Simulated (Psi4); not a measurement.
**UHSE06/def2-SVPD (core potential) run of InCl2O (SMILES [O][In]([Cl])[Cl])**

What is the vertical electron affinity of InCl2O at UHSE06/def2-SVPD (core potential)? 

Program for the calculation: Psi4 1.11.

2 further runs of the same task are left out: 2 set aside as unsound or not needed.

### Step 1. The system as given

InCl2O: 4 atoms, total charge 0, spin state doublet. SMILES: `[O][In]([Cl])[Cl]`. The shape is that of a PBE0-D4/def2-TZVP optimisation.

Bond lengths: O1–In2 1.989 Å, In2–Cl3 2.293 Å, In2–Cl4 2.293 Å. Angles: O1–In2–Cl3 119.2°, O1–In2–Cl4 119.2°, Cl3–In2–Cl4 121.6°.

### Step 2. A single-point energy at UHSE06/def2-SVPD (core potential)

Contents of input.json:

```json
{
 "schema_name": "qcschema_input",
 "schema_version": 1,
 "molecule": {
  "schema_name": "qcschema_molecule",
  "schema_version": 2,
  "symbols": ["O", "In", "Cl", "Cl"],
  "geometry": [1.14574095, 1.91618229, 3.15130729, 0.05990432, 0.03023562, 0.08579357, 1.40142089, -4.05346254, -0.46903002, -2.50218636, 1.99309414, -2.80662124],
  "molecular_charge": 0,
  "molecular_multiplicity": 2,
  "fix_symmetry": "c1",
  "fix_com": true,
  "fix_orientation": true
 },
 "driver": "energy",
 "model": {
  "method": "hse06",
  "basis": "def2-SVPD"
 },
 "keywords": {
  "reference": "uks",
  "puream": true,
  "e_convergence": 1e-09,
  "d_convergence": 1e-08,
  "scf_type": "pk",
  "dft_radial_points": 99,
  "dft_spherical_points": 590,
  "maxiter": 100
 }
}
```

The run is started by

```bash
$ psi4 --qcschema input.json -n 1 --memory 2200MB
```

stdout:

```text
[...]
    !!!  WARNING: ECP capability is in beta. Please check occupations closely.  !!!
[...]
  Running in c1 symmetry.
[...]
  Nuclear repulsion =  286.555074981076018
[...]
  Multiplicity = 2
[...]
  Nalpha       = 32
  Nbeta        = 31
[...]
    Number of basis functions: 109
[...]
   @UKS iter   1: -1184.34443230170950   -3.75988e-01   9.81937e-03 DIIS/ADIIS
[...]
   @UKS iter  23: -1185.11014043187924   -1.10958e-10   3.30360e-09 DIIS
[...]
   @S^2 Observed:                7.559339318E-01
[...]
    Orbital Energies [Eh]
    ---------------------
    Alpha Occupied:
       1A   -101.697373     2A   -101.697357     3A    -19.284099
       4A     -9.538919     5A     -9.538906     6A     -7.276345
       7A     -7.276330     8A     -7.270123     9A     -7.270113
      10A     -7.269552    11A     -7.269542    12A     -4.780553
      13A     -3.179914    14A     -3.174766    15A     -3.172206
      16A     -0.992670    17A     -0.880019    18A     -0.878412
      19A     -0.847852    20A     -0.845547    21A     -0.831789
      22A     -0.808238    23A     -0.801232    24A     -0.469543
      25A     -0.437256    26A     -0.389936    27A     -0.383194
      28A     -0.367026    29A     -0.348277    30A     -0.343681
      31A     -0.342182    32A     -0.339933
[...]
  @UKS Final Energy: -1185.11014043187924
   => Energetics <=
    Nuclear Repulsion Energy =            286.5550749810760180
    One-Electron Energy =               -2279.3427712770439939
    Two-Electron Energy =                 870.3234421559150178
    DFT Exchange-Correlation Energy =     -62.6458862918262511
    Empirical Dispersion Energy =           0.0000000000000000
    VV10 Nonlocal Energy =                  0.0000000000000000
    Total Energy =                      -1185.1101404318792447
[...]
 Multipole Moments:
 ------------------------------------------------------------------------------------
     Multipole            Electronic (a.u.)      Nuclear  (a.u.)        Total (a.u.)
 ------------------------------------------------------------------------------------
 L = 1.  Multiply by 2.5417464519 to convert [e a0] to [Debye]
 Dipole X            :          8.2536628           -8.2890947           -0.0354319
 Dipole Y            :         19.0007166          -19.0618565           -0.0611398
 Dipole Z            :         28.5744115          -28.6739481           -0.0995366
 Magnitude           :                                                    0.1220698
[...]
```

The result, in JSON:

```text
{
 "driver": "energy",
 "model": {
  "method": "hse06",
  "basis": "def2-SVPD"
 },
 "success": true,
 "return_result": -1185.1101404318792,
 "properties": {
  "calcinfo_nbasis": 109,
  "calcinfo_nmo": 109,
  "calcinfo_nalpha": 32,
  "calcinfo_nbeta": 31,
  "calcinfo_natom": 4,
  "nuclear_repulsion_energy": 286.555074981076,
  "return_energy": -1185.1101404318792,
  "scf_one_electron_energy": -2279.342771277044,
  "scf_two_electron_energy": 870.323442155915,
  "scf_xc_energy": -62.64588629182625,
  "scf_dipole_moment": [-0.03543187811956372, -0.061139813855835, -0.09953658773860496],
  "scf_total_energy": -1185.1101404318792,
  "scf_iterations": 23
 }
}
```

Run time: 70 s. Hardware: 1 thread of Intel Xeon Platinum 8375C at 2.90GHz (Ice Lake), shared host; peak memory 0.89 GiB.

### Step 3. The singlet anion at the same level

Contents of cl2ino.dat:

```
memory 2200 mb

molecule {
  -1 1
  O      0.606300     1.014000     1.667600
  In     0.031700     0.016000     0.045400
  Cl     0.741600    -2.145000    -0.248200
  Cl    -1.324100     1.054700    -1.485200
  units angstrom
  symmetry c1
  no_reorient
  no_com
}

set {
  basis                def2-SVPD
  puream               true
  e_convergence        1e-09
  d_convergence        1e-08
  scf_type             pk
  dft_radial_points    99
  dft_spherical_points 590
}

e, wfn = energy("hse06", return_wfn=True)
```

The run is started by

```bash
$ psi4 -i cl2ino.dat -o cl2ino.out -n 1
```

cl2ino.out:

```text
[...]
    !!!  WARNING: ECP capability is in beta. Please check occupations closely.  !!!
[...]
  Running in c1 symmetry.
[...]
  Nuclear repulsion =  286.555074893542837
[...]
  Multiplicity = 1
[...]
  Nalpha       = 32
  Nbeta        = 32
[...]
    Number of basis functions: 109
[...]
   @RKS iter   1: -1184.60213389920364   -6.41019e-01   9.97863e-03 DIIS/ADIIS
[...]
   @RKS iter  13: -1185.22251558061544   -8.93579e-11   8.19185e-09 DIIS
[...]
    Orbital Energies [Eh]
    ---------------------
    Doubly Occupied:
       1A   -101.516696     2A   -101.516679     3A    -18.958146
       4A     -9.359330     5A     -9.359316     6A     -7.095613
       7A     -7.095596     8A     -7.091082     9A     -7.091072
      10A     -7.090519    11A     -7.090508    12A     -4.553595
      13A     -2.952640    14A     -2.948516    15A     -2.943254
      16A     -0.683754    17A     -0.680788    18A     -0.670757
      19A     -0.622504    20A     -0.617277    21A     -0.607176
      22A     -0.596440    23A     -0.573765    24A     -0.274401
      25A     -0.212828    26A     -0.185968    27A     -0.181266
      28A     -0.174277    29A     -0.169901    30A     -0.093955
      31A     -0.050336    32A     -0.044086
[...]
  @RKS Final Energy: -1185.22251558061544
   => Energetics <=
    Nuclear Repulsion Energy =            286.5550748935428373
    One-Electron Energy =               -2292.6203904250155574
    Two-Electron Energy =                 883.6966582209080343
    DFT Exchange-Correlation Energy =     -62.8538582700510275
    Empirical Dispersion Energy =           0.0000000000000000
    VV10 Nonlocal Energy =                  0.0000000000000000
    Total Energy =                      -1185.2225155806156636
[...]
 Multipole Moments:
 ------------------------------------------------------------------------------------
     Multipole            Electronic (a.u.)      Nuclear  (a.u.)        Total (a.u.)
 ------------------------------------------------------------------------------------
 L = 1.  Multiply by 2.5417464519 to convert [e a0] to [Debye]
 Dipole X            :          7.8137333           -8.2890947           -0.4753614
 Dipole Y            :         18.3105319          -19.0618564           -0.7513245
 Dipole Z            :         27.4158479          -28.6739483           -1.2581005
 Magnitude           :                                                    1.5405434
[...]
```

Run time: 35 s. Hardware: 1 thread of Intel Xeon Platinum 8375C at 2.90GHz (Ice Lake), shared host; peak memory 0.88 GiB.

### Step 4. Results

Level: UHSE06/def2-SVPD (core potential).

```
                                                            quantity           value
                                        doublet InCl2O: total energy  -1185.11014 Eh
                                       doublet InCl2O: dipole moment          0.31 D
                  doublet InCl2O: HOMO energy (highest over α and β)        -8.92 eV
                   doublet InCl2O: LUMO energy (lowest over α and β)        -5.07 eV
                                                doublet InCl2O: ⟨S²⟩           0.756
                                         singlet anion: total energy  -1185.22252 Eh
                                          singlet anion: HOMO energy        -1.20 eV
                                          singlet anion: LUMO energy         1.86 eV
singlet anion: HOMO–LUMO gap (to an unbound level, set by the basis)         3.06 eV
                   vertical electron affinity (to the singlet anion)        3.058 eV
```

At fixed nuclei the extra electron is bound by 3.06 eV (71 kcal/mol).
